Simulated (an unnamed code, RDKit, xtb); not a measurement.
# C4H8O3Si: which of the isomers drawn lies lowest?

Which of a sample of isomers of C4H8O3Si is the most stable in the gas at 298.15 K, and what are its properties? The sample is small against all isomers, and the most stable one of this formula need not be in it.

Plan: many cheap relaxations first (GFN2-xTB), then density-functional screening, relaxation at PBE0-D3(BJ)/def2-SVP, vibrations (at GFN2-xTB) and a final energy. The numbers are computed, not measured.

### Step 1. Drawing up candidates

Isomers were taken from a list of plausible structures; this is a sample, not all of them. That gives 14 candidates.

| label | SMILES | spin |
| --- | --- | --- |
| c014 | O=CC[Si@@H]1COCO1 | singlet |
| c251 | C=C[SiH]1OCOCO1 | singlet |
| c278 | CC(=O)C(=O)C[SiH2]O | singlet |
| c464 | COC(=O)/C=C/O[SiH3] | singlet |
| c469 | O=C(O)/C=C/CO[SiH3] | singlet |
| c513 | C=C(CC(=O)O)O[SiH3] | singlet |
| c566 | O=C(O)[C@H]1C[Si@H](O)C1 | singlet |
| c590 | C=CCO[SiH2]C(=O)O | singlet |
| c645 | CO[C@@H]1CC(=O)[SiH2]O1 | singlet |
| c743 | CC(=O)OCC(=O)[SiH3] | singlet |
| c745 | C=COC(=O)CO[SiH3] | singlet |
| c839 | CC(=O)O[Si@@H]1CCO1 | singlet |
| c872 | C=C[C@H](OC=O)[SiH2]O | singlet |
| c927 | COC[Si@@H]1COC1=O | singlet |

Candidates are built by distance geometry, with a force field where one applies, in up to four conformers (letters a to d).

### Step 2. Search with GFN2-xTB

All 48 starts are relaxed the same way. One of them, c014d (taken from a list of plausible isomers, embedded by distance geometry and MMFF94), in full:

Input file start.xyz:

```xyz
16
c014d
C      2.726342    -0.020724     1.798898
C      1.779005    -1.047971     1.342925
C     -0.790954    -1.809287    -0.109687
C     -0.031336    -0.634055    -2.008658
O      3.064404     0.173340     2.949225
O     -1.116946    -1.484866    -1.511844
O      0.570242     0.194845    -1.029112
Si     0.300494    -0.453593     0.491096
H      3.079313     0.707376     1.002063
H      1.546991    -1.658386     2.258328
H      2.364556    -1.724567     0.719707
H     -0.436155     0.602615     1.297481
H     -0.269644    -2.729268    -0.091434
H     -1.730834    -1.873972     0.397724
H      0.749455    -1.268475    -2.458609
H     -0.469018    -0.019748    -2.817168
```

Command:

```bash
$ xtb start.xyz --gfn 2 --opt
```

The log of the run, cut to the lines that bear on the results:

```text
* xtb version 6.7.1
[...]
          :  # basis functions                  46          :
[...]
          :  # electrons                        46          :
[...]
          :  Hamiltonian                  GFN2-xTB          :
[...]
          :  net charge                          0          :
          :  unpaired electrons                  0          :
[...]
   *** convergence criteria satisfied after 13 iterations ***
[...]
   *** GEOMETRY OPTIMIZATION CONVERGED AFTER 27 ITERATIONS ***
[...]
   *** convergence criteria satisfied after 3 iterations ***
[...]
         ::                     SUMMARY                     ::
         :::::::::::::::::::::::::::::::::::::::::::::::::::::
         :: total energy             -26.584688427301 Eh    ::
         :: gradient norm              0.000406151975 Eh/a0 ::
         :: HOMO-LUMO gap              3.801760717976 eV    ::
         ::.................................................::
         :: SCC energy               -26.823120212468 Eh    ::
         :: -> isotropic ES            0.081718283469 Eh    ::
         :: -> anisotropic ES         -0.001508909068 Eh    ::
         :: -> anisotropic XC         -0.004632014261 Eh    ::
         :: -> dispersion             -0.010797417464 Eh    ::
         :: repulsion energy           0.238431785167 Eh    ::
         :: add. restraining           0.000000000000 Eh    ::
         :: total charge              -0.000000000000 e     ::
         :::::::::::::::::::::::::::::::::::::::::::::::::::::
[...]
        23        2.0000           -0.4011166             -10.9149 (HOMO)
        24                         -0.2614044              -7.1132 (LUMO)
[...]
     #   Z          covCN         q      C6AA      α(0)
     1   6 C        2.826     0.204    23.671     7.972
     2   6 C        3.702    -0.185    24.308     7.050
     3   6 C        3.620    -0.034    21.666     6.712
     4   6 C        3.838     0.219    17.153     5.892
     5   8 O        0.856    -0.351    20.736     6.105
     6   8 O        1.743    -0.339    19.684     5.991
     7   8 O        1.620    -0.372    20.323     6.085
     8  14 Si       3.786     0.580    94.951    18.645
     9   1 H        0.922     0.014     2.825     2.629
    10   1 H        0.925     0.061     2.184     2.311
    11   1 H        0.925     0.067     2.114     2.273
    12   1 H        0.919    -0.025     3.525     2.936
    13   1 H        0.924     0.032     2.564     2.504
    14   1 H        0.925     0.051     2.306     2.375
[...]
     #   Z sym  total        # sym  WBO       # sym  WBO       # sym  WBO
 ---------------------------------------------------------------------------
     1   6 C    3.924 --     5 O    1.879     2 C    1.073     9 H    0.935
     2   6 C    3.989 --     1 C    1.073    10 H    0.976    11 H    0.963
                             8 Si   0.780
     3   6 C    3.913 --    14 H    0.985     6 O    0.981    13 H    0.975
                             8 Si   0.831
     4   6 C    3.927 --     6 O    1.021     7 O    0.982    16 H    0.963
                            15 H    0.959
     5   8 O    2.074 --     1 C    1.879
     6   8 O    2.081 --     4 C    1.021     3 C    0.981
     7   8 O    2.261 --     8 Si   1.122     4 C    0.982
     8  14 Si   3.680 --     7 O    1.122    12 H    0.874     3 C    0.831
                             2 C    0.780
     9   1 H    1.000 --     1 C    0.935
[...]
molecular dipole:
                 x           y           z       tot (Debye)
 q only:       -0.278      -0.812      -0.309
   full:        0.004      -1.062      -0.688       3.217
molecular quadrupole (traceless):
[...]
          | TOTAL ENERGY              -26.584688427301 Eh   |
          | GRADIENT NORM               0.000406151975 Eh/α |
          | HOMO-LUMO GAP               3.801760717976 eV   |
           -------------------------------------------------
[...]
```

### Step 3. What the search left

48 of the 48 relaxations converged; 5 ended on a minimum already found. 43 distinct structures remain, the lowest 22 here:

| label | start | SMILES after | spin | energy (kcal/mol) |
| --- | --- | --- | --- | --- |
| c839b | drawn | CC(=O)O[Si@@H]1CCO1 | singlet | 0.0 |
| c251a | drawn | C=C[SiH]1OCOCO1 | singlet | 14.1 |
| c251b | drawn | C=C[SiH]1OCOCO1 | singlet | 14.5 |
| c513a | drawn | C=C(CC(=O)O)O[SiH3] | singlet | 21.0 |
| c513c | drawn | C=C(CC(=O)O)O[SiH3] | singlet | 21.9 |
| c513b | drawn | C=C(CC(=O)O)O[SiH3] | singlet | 22.1 |
| c464c | drawn | COC(=O)/C=C/O[SiH3] | singlet | 22.9 |
| c464d | drawn | COC(=O)/C=C/O[SiH3] | singlet | 23.8 |
| c464a | drawn | COC(=O)/C=C/O[SiH3] | singlet | 24.4 |
| c464b | drawn | COC(=O)/C=C/O[SiH3] | singlet | 25.5 |
| c566c | drawn | O=C(O)[C@H]1C[Si@H](O)C1 | singlet | 27.6 |
| c566d | drawn | O=C(O)[C@H]1C[Si@H](O)C1 | singlet | 28.1 |
| c566a | drawn | O=C(O)[C@H]1C[Si@H](O)C1 | singlet | 28.2 |
| c469a | drawn | O=C(O)/C=C/CO[SiH3] | singlet | 29.1 |
| c469b | drawn | O=C(O)/C=C/CO[SiH3] | singlet | 30.6 |
| c645a | drawn | CO[C@@H]1CC(=O)[SiH2]O1 | singlet | 31.8 |
| c278a | drawn | CC(=O)C(=O)C[SiH2]O | singlet | 32.1 |
| c278c | drawn | CC(=O)C(=O)C[SiH2]O | singlet | 34.2 |
| c278d | drawn | CC(=O)C(=O)C[SiH2]O | singlet | 34.6 |
| c745b | drawn | C=COC(=O)CO[SiH3] | singlet | 34.8 |
| c745a | drawn | C=COC(=O)CO[SiH3] | singlet | 35.4 |
| c745d | drawn | C=COC(=O)CO[SiH3] | singlet | 35.9 |

### Step 4. Screening with a density functional

A choice of the minima (the low ones first, few conformers of a pattern, up to a cap) and the lowest that fell apart get a single point at r2SCAN-D4/def2-SVP on the tight-binding geometry, and one at HF/STO-3G for comparison. The lowest singlets are also tried as triplets at the same geometry (label ending in t). Within 30 kcal/mol but not screened, among others: c513b, c464a, c464b, c566a. The first, c839b:

Input file input.yaml:

```yaml
crystal:
  periodic: [false, false, false]
  atoms:
    - {symbol: C, position_ang: [0.138089, 2.837858, 1.293930]}
    - {symbol: C, position_ang: [0.565480, 2.363903, -0.064611]}
    - {symbol: C, position_ang: [0.728884, -1.069601, -2.205985]}
    - {symbol: C, position_ang: [1.812148, -1.948032, -1.578551]}
    - {symbol: O, position_ang: [0.535003, 3.015706, -1.069889]}
    - {symbol: O, position_ang: [1.005187, 1.105732, -0.040431]}
    - {symbol: O, position_ang: [2.467288, -0.992334, -0.734720]}
    - {symbol: Si, position_ang: [1.674632, 0.324743, -1.323340]}
    - {symbol: H, position_ang: [-0.365724, 3.796390, 1.213035]}
    - {symbol: H, position_ang: [-0.514152, 2.098537, 1.752555]}
    - {symbol: H, position_ang: [1.022840, 2.941093, 1.920317]}
    - {symbol: H, position_ang: [2.500628, 1.203480, -2.130858]}
    - {symbol: H, position_ang: [0.721010, -1.079634, -3.289118]}
    - {symbol: H, position_ang: [-0.265767, -1.307052, -1.841171]}
    - {symbol: H, position_ang: [2.533564, -2.324055, -2.303908]}
    - {symbol: H, position_ang: [1.447288, -2.770912, -0.965204]}
basis:
  gaussian: {orbitals: def2-SVP}
scf: {lower_state_search: off}
hamiltonian: {xc: r2scan, dispersion: d4}
```

Command:

```bash
$ dft run input.yaml --threads 4 --pin off --max-ram 7830MiB --events-out events.jsonl --progress --plain --runs-dir runs
```

The log of the run, cut to the lines that bear on the results:

```text
Warning: RAYON_NUM_THREADS=4 ignored (pool sized by the plan → 4); use --threads N
Functional definition: r2SCAN
  name "r2SCAN"
[...]
1721 factors; their error is unknown
[...]
mean field -18282.28889902 eV, -671.8617248583 hartree, gradient 5.9e-6 eV, S^2 0.000000; 0 other end points of the search recorded, 0 dependent functions left out
reference -18282.28891099 eV, -671.8617252983 hartree; 35, 35 occupied and 121, 121 virtual orbitals, 1721 factors
Total energy: -18282.38595225 eV, -671.8652914988 hartree
Checks for a lower state left out: stability, starts, cluster_reference, orbital_swaps, neighbouring_geometries, increment
```

Wall time 0.7 s (4 threads of AMD EPYC 9R45 (Zen 5), shared host); peak memory 0.22 GiB.

Relative energies in kcal/mol, each column from its lowest structure that stays in one piece:

| label | SMILES | spin | GFN2-xTB | HF/STO-3G | r2SCAN-D4/def2-SVP |
| --- | --- | --- | --- | --- | --- |
| c839b | CC(=O)O[Si@@H]1CCO1 | singlet | 0.0 | 0.0 | 0.0 |
| c566c | O=C(O)[C@H]1C[Si@H](O)C1 | singlet | 27.6 | 28.0 | 11.4 |
| c566d | O=C(O)[C@H]1C[Si@H](O)C1 | singlet | 28.1 | 25.8 | 12.1 |
| c251b | C=C[SiH]1OCOCO1 | singlet | 14.5 | 12.5 | 21.6 |
| c251a | C=C[SiH]1OCOCO1 | singlet | 14.1 | 11.8 | 21.6 |
| c513a | C=C(CC(=O)O)O[SiH3] | singlet | 21.0 | 58.0 | 31.7 |
| c513c | C=C(CC(=O)O)O[SiH3] | singlet | 21.9 | 57.8 | 34.2 |
| c469a | O=C(O)/C=C/CO[SiH3] | singlet | 29.1 | 58.5 | 34.5 |
| c464c | COC(=O)/C=C/O[SiH3] | singlet | 22.9 | 46.3 | 36.4 |
| c464d | COC(=O)/C=C/O[SiH3] | singlet | 23.8 | 46.9 | 37.2 |
| c839bt | CC(=O)O[Si@@H]1CCO1 | triplet | – | – | 116.9 |
| c566ct | O=C(O)[C@H]1C[Si@H](O)C1 | triplet | – | – | 137.2 |

Measured from c839b, GFN2-xTB misplaces c566c by 16 kcal/mol against r2SCAN-D4/def2-SVP, so minima dropped on its energies alone could hide the lowest isomer.

### Step 5. Refinement at PBE0-D3(BJ)/def2-SVP

3 candidates are relaxed at PBE0-D3(BJ)/def2-SVP (chosen among the lowest in one piece, one conformer a pattern). The first, c839b:

Changes to input.yaml since step 4:

```diff
@@ -21,3 +21,5 @@
   gaussian: {orbitals: def2-SVP}
-scf: {lower_state_search: off}
-hamiltonian: {xc: r2scan, dispersion: d4}
+scf: {lower_state_search: "off"}
+hamiltonian: {xc: pbe0, dispersion: d3bj}
+total_charge: 0
+relax: {f_tol: 0.006}
```

Command:

```bash
$ dft run input.yaml --threads 4 --pin off --max-ram 7830MiB --events-out events.jsonl --progress --plain --runs-dir runs
```

The log of the run:

```text
Warning: RAYON_NUM_THREADS=4 ignored (pool sized by the plan → 4); use --threads N
The last accepted step is kept in runs//last_step.txt (removed where the run ends without a failure and the disk answers)
Functional definition: PBE0
  name "PBE0"
  parameter a = 0.25
  parameter kappa = 0.804
  parameter beta = 0.06672455060314922
  exchange = (1 - a)*pbe_x(kappa = kappa, mu = beta*pi^2/3) + a*exact_x
  correlation = pbe_c(beta = beta)
these checks for a lower state are left out or cut short: stability, starts, cluster_reference, orbital_swaps, neighbouring_geometries, increment
1689 factors; integrals over basis functions are off by at most 3.7e-4 eV
mean field evaluation 1: about -18262.7856 eV, gradient 7.4e1 eV
mean field evaluation 2: about -18255.4171 eV, gradient 9.7e1 eV
mean field evaluation 4: about -18273.7280 eV, gradient 4.9e0 eV
mean field evaluation 8: about -18273.8083 eV, gradient 4.9e-1 eV
mean field evaluation 16: about -18273.8088 eV, gradient 5.1e-5 eV
mean field -18273.80876205 eV, -671.5500855728 hartree, gradient 3.5e-6 eV, S^2 0.000000; 0 other end points of the search recorded, 0 dependent functions left out
the calculation of the forces begins
reference -18273.80879462 eV, -671.5500867698 hartree; 35, 35 occupied and 121, 121 virtual orbitals, 1689 factors
relax step   1: F+E_penalty+E_count = -18274.12452840 eV  Δ(F+E_penalty+E_count) = +0.000e0 eV  max|allowed force component| = 1.302e0 eV/Å  Δτ_max = 0.0000 Å  (17 SCF iters, accepted)
these checks for a lower state are left out or cut short: stability, starts, cluster_reference, orbital_swaps, neighbouring_geometries, increment
1689 factors; integrals over basis functions are off by at most 4.0e-4 eV
mean field -18273.93128562 eV, -671.5545882309 hartree, gradient 2.3e-6 eV, S^2 0.000000; 0 other end points of the search recorded, 0 dependent functions left out
the calculation of the forces begins
reference -18273.93131853 eV, -671.5545894403 hartree; 35, 35 occupied and 121, 121 virtual orbitals, 1689 factors
relax step   2: F+E_penalty+E_count = -18274.24624988 eV  Δ(F+E_penalty+E_count) = -1.217e-1 eV  max|allowed force component| = 9.486e-1 eV/Å  Δτ_max = 0.0718 Å  (20 SCF iters, accepted)
these checks for a lower state are left out or cut short: stability, starts, cluster_reference, orbital_swaps, neighbouring_geometries, increment
1689 factors; integrals over basis functions are off by at most 4.1e-4 eV
mean field evaluation 32: about -18273.9751 eV, gradient 3.5e-4 eV
mean field -18273.97514421 eV, -671.5562000046 hartree, gradient 2.2e-6 eV, S^2 0.000000; 0 other end points of the search recorded, 0 dependent functions left out
the calculation of the forces begins
reference -18273.97517738 eV, -671.5562012236 hartree; 35, 35 occupied and 121, 121 virtual orbitals, 1689 factors
relax step   3: F+E_penalty+E_count = -18274.28963524 eV  Δ(F+E_penalty+E_count) = -4.339e-2 eV  max|allowed force component| = 2.682e-1 eV/Å  Δτ_max = 0.1226 Å  (20 SCF iters, accepted)
[... from here on, the SCF cycles and remarks between the steps are left out ...]
relax step   4: F+E_penalty+E_count = -18274.27094907 eV  Δ(F+E_penalty+E_count) = +1.869e-2 eV  max|allowed force component| = 1.103e0 eV/Å  Δτ_max = 0.2000 Å  (20 SCF iters, rejected (line search))
relax step   5: F+E_penalty+E_count = -18274.30704092 eV  Δ(F+E_penalty+E_count) = -1.741e-2 eV  max|allowed force component| = 2.694e-1 eV/Å  Δτ_max = 0.1000 Å  (21 SCF iters, accepted)
relax step   6: F+E_penalty+E_count = -18274.32265299 eV  Δ(F+E_penalty+E_count) = -1.561e-2 eV  max|allowed force component| = 9.686e-2 eV/Å  Δτ_max = 0.0974 Å  (21 SCF iters, accepted)
relax step   7: F+E_penalty+E_count = -18274.33853376 eV  Δ(F+E_penalty+E_count) = -1.588e-2 eV  max|allowed force component| = 3.576e-1 eV/Å  Δτ_max = 0.1476 Å  (20 SCF iters, accepted)
relax step   8: F+E_penalty+E_count = -18274.34988068 eV  Δ(F+E_penalty+E_count) = -1.135e-2 eV  max|allowed force component| = 3.671e-1 eV/Å  Δτ_max = 0.1943 Å  (20 SCF iters, accepted)
relax step   9: F+E_penalty+E_count = -18274.35819254 eV  Δ(F+E_penalty+E_count) = -8.312e-3 eV  max|allowed force component| = 2.738e-1 eV/Å  Δτ_max = 0.0693 Å  (20 SCF iters, accepted)
relax step  10: F+E_penalty+E_count = -18274.36273718 eV  Δ(F+E_penalty+E_count) = -4.545e-3 eV  max|allowed force component| = 1.513e-1 eV/Å  Δτ_max = 0.0618 Å  (21 SCF iters, accepted)
relax step  11: F+E_penalty+E_count = -18274.36417682 eV  Δ(F+E_penalty+E_count) = -1.440e-3 eV  max|allowed force component| = 1.321e-1 eV/Å  Δτ_max = 0.0553 Å  (22 SCF iters, accepted)
relax step  12: F+E_penalty+E_count = -18274.36517223 eV  Δ(F+E_penalty+E_count) = -9.954e-4 eV  max|allowed force component| = 4.805e-2 eV/Å  Δτ_max = 0.0111 Å  (22 SCF iters, accepted)
relax step  13: F+E_penalty+E_count = -18274.36544604 eV  Δ(F+E_penalty+E_count) = -2.738e-4 eV  max|allowed force component| = 1.121e-2 eV/Å  Δτ_max = 0.0072 Å  (16 SCF iters, accepted)
relax step  14: F+E_penalty+E_count = -18274.36556018 eV  Δ(F+E_penalty+E_count) = -1.141e-4 eV  max|allowed force component| = 9.774e-3 eV/Å  Δτ_max = 0.0119 Å  (15 SCF iters, accepted)
relax step  15: F+E_penalty+E_count = -18274.36560031 eV  Δ(F+E_penalty+E_count) = -4.013e-5 eV  max|allowed force component| = 6.774e-3 eV/Å  Δτ_max = 0.0096 Å  (15 SCF iters, accepted)
relax step  16: F+E_penalty+E_count = -18274.36561505 eV  Δ(F+E_penalty+E_count) = -1.473e-5 eV  max|allowed force component| = 2.423e-3 eV/Å  Δτ_max = 0.0038 Å  (14 SCF iters, accepted)
relax step  17: F+E_penalty+E_count = -18274.36564613 eV  Δ(F+E_penalty+E_count) = -3.108e-5 eV  max|allowed force component| = 7.854e-3 eV/Å  Δτ_max = 0.0106 Å  (14 SCF iters, accepted)
relax step  18: F+E_penalty+E_count = -18274.36565904 eV  Δ(F+E_penalty+E_count) = -1.291e-5 eV  max|allowed force component| = 2.164e-2 eV/Å  Δτ_max = 0.0131 Å  (14 SCF iters, accepted)
relax step  19: F+E_penalty+E_count = -18274.36562032 eV  Δ(F+E_penalty+E_count) = +3.872e-5 eV  max|allowed force component| = 2.255e-2 eV/Å  Δτ_max = 0.0262 Å  (21 SCF iters, rejected (line search))
these checks for a lower state are left out or cut short: stability, starts, cluster_reference, orbital_swaps, neighbouring_geometries, increment
1689 factors; integrals over basis functions are off by at most 4.1e-4 eV
mean field -18274.04073095 eV, -671.5586102726 hartree, gradient 2.2e-6 eV, S^2 0.000000; 0 other end points of the search recorded, 0 dependent functions left out
the calculation of the forces begins
reference -18274.04076366 eV, -671.5586114747 hartree; 35, 35 occupied and 121, 121 virtual orbitals, 1689 factors
relax step  20: F+E_penalty+E_count = -18274.36569233 eV  Δ(F+E_penalty+E_count) = -3.330e-5 eV  max|allowed force component| = 5.552e-3 eV/Å  Δτ_max = 0.0090 Å  (14 SCF iters, accepted)
Total energy: -18274.36572505 eV, -671.5705535855 hartree
Atom 0 at     0.087049     2.762444     1.192676 Å, force    -0.001306     0.001712     0.005552 eV/Å
Atom 1 at     0.563878     2.067083    -0.040727 Å, force    -0.001130    -0.001410    -0.000923 eV/Å
Atom 2 at     0.752652    -0.822345    -2.132396 Å, force    -0.000572    -0.000266     0.000482 eV/Å
Atom 3 at     1.713615    -1.897046    -1.574012 Å, force     0.001244     0.000399     0.000278 eV/Å
Atom 4 at     0.249382     2.351802    -1.176580 Å, force     0.001285    -0.000062    -0.000726 eV/Å
Atom 5 at     1.400364     1.055872     0.187324 Å, force     0.001708    -0.000591     0.001071 eV/Å
Atom 6 at     2.716958    -1.089507    -0.926917 Å, force    -0.000275    -0.002583     0.000500 eV/Å
Atom 7 at     1.936807     0.352539    -1.294654 Å, force    -0.002479     0.004557    -0.001299 eV/Å
Atom 8 at    -0.606943     3.567013     0.926680 Å, force     0.002859    -0.002763     0.001055 eV/Å
Atom 9 at    -0.403396     2.036524     1.857680 Å, force     0.002806     0.003094    -0.003106 eV/Å
Atom 10 at     0.950349     3.167933     1.740799 Å, force    -0.004492    -0.001760    -0.003514 eV/Å
Atom 11 at     2.795137     1.351480    -1.971605 Å, force     0.000285    -0.000346     0.000289 eV/Å
Atom 12 at     0.703929    -0.771145    -3.229044 Å, force    -0.000009     0.001029     0.000656 eV/Å
Atom 13 at    -0.269189    -0.850275    -1.730065 Å, force     0.000086    -0.000399    -0.000231 eV/Å
Atom 14 at     2.179247    -2.518301    -2.356832 Å, force     0.000012    -0.000230    -0.000094 eV/Å
Atom 15 at     1.236559    -2.568249    -0.840277 Å, force    -0.000023    -0.000382     0.000008 eV/Å
Dipole moment:    -0.281197     0.007978     0.139096 e Å
Checks for a lower state left out: stability, starts, cluster_reference, orbital_swaps, neighbouring_geometries, increment
```

Wall time 20 s (4 threads of AMD EPYC 9R45 (Zen 5), shared host); peak memory 0.44 GiB.

Energy change by step (eV): 0.0000, -0.1217, -0.1651, -0.1464, -0.1825, -0.1981, -0.2140, -0.2254, -0.2337, -0.2382, -0.2396, -0.2406, -0.2409, -0.2410, -0.2411, -0.2411, -0.2411, -0.2411, -0.2411, -0.2412.

After the run. Bond lengths: C1–C2 1.494 Å, C3–C4 1.546 Å, C2–O5 1.212 Å, C2–O6 1.332 Å, C4–O7 1.441 Å, C3–Si8 1.867 Å, O6–Si8 1.726 Å, O7–Si8 1.680 Å, C1–H9 1.095 Å, C1–H10 1.100 Å, C1–H11 1.100 Å, Si8–H12 1.481 Å, C3–H13 1.099 Å, C3–H14 1.099 Å, C4–H15 1.103 Å, C4–H16 1.103 Å. Some angles: C1–C2–O5 125.5°, C1–C2–O6 114.4°, O5–C2–O6 120.1°, C3–C4–O7 101.9°, C4–C3–Si8 83.2°, C2–O6–Si8 110.9°, C4–O7–Si8 93.4°, C3–Si8–O6 116.4°, C3–Si8–O7 81.5°, O6–Si8–O7 107.8°.

(Part 1 of 2 ends here.)
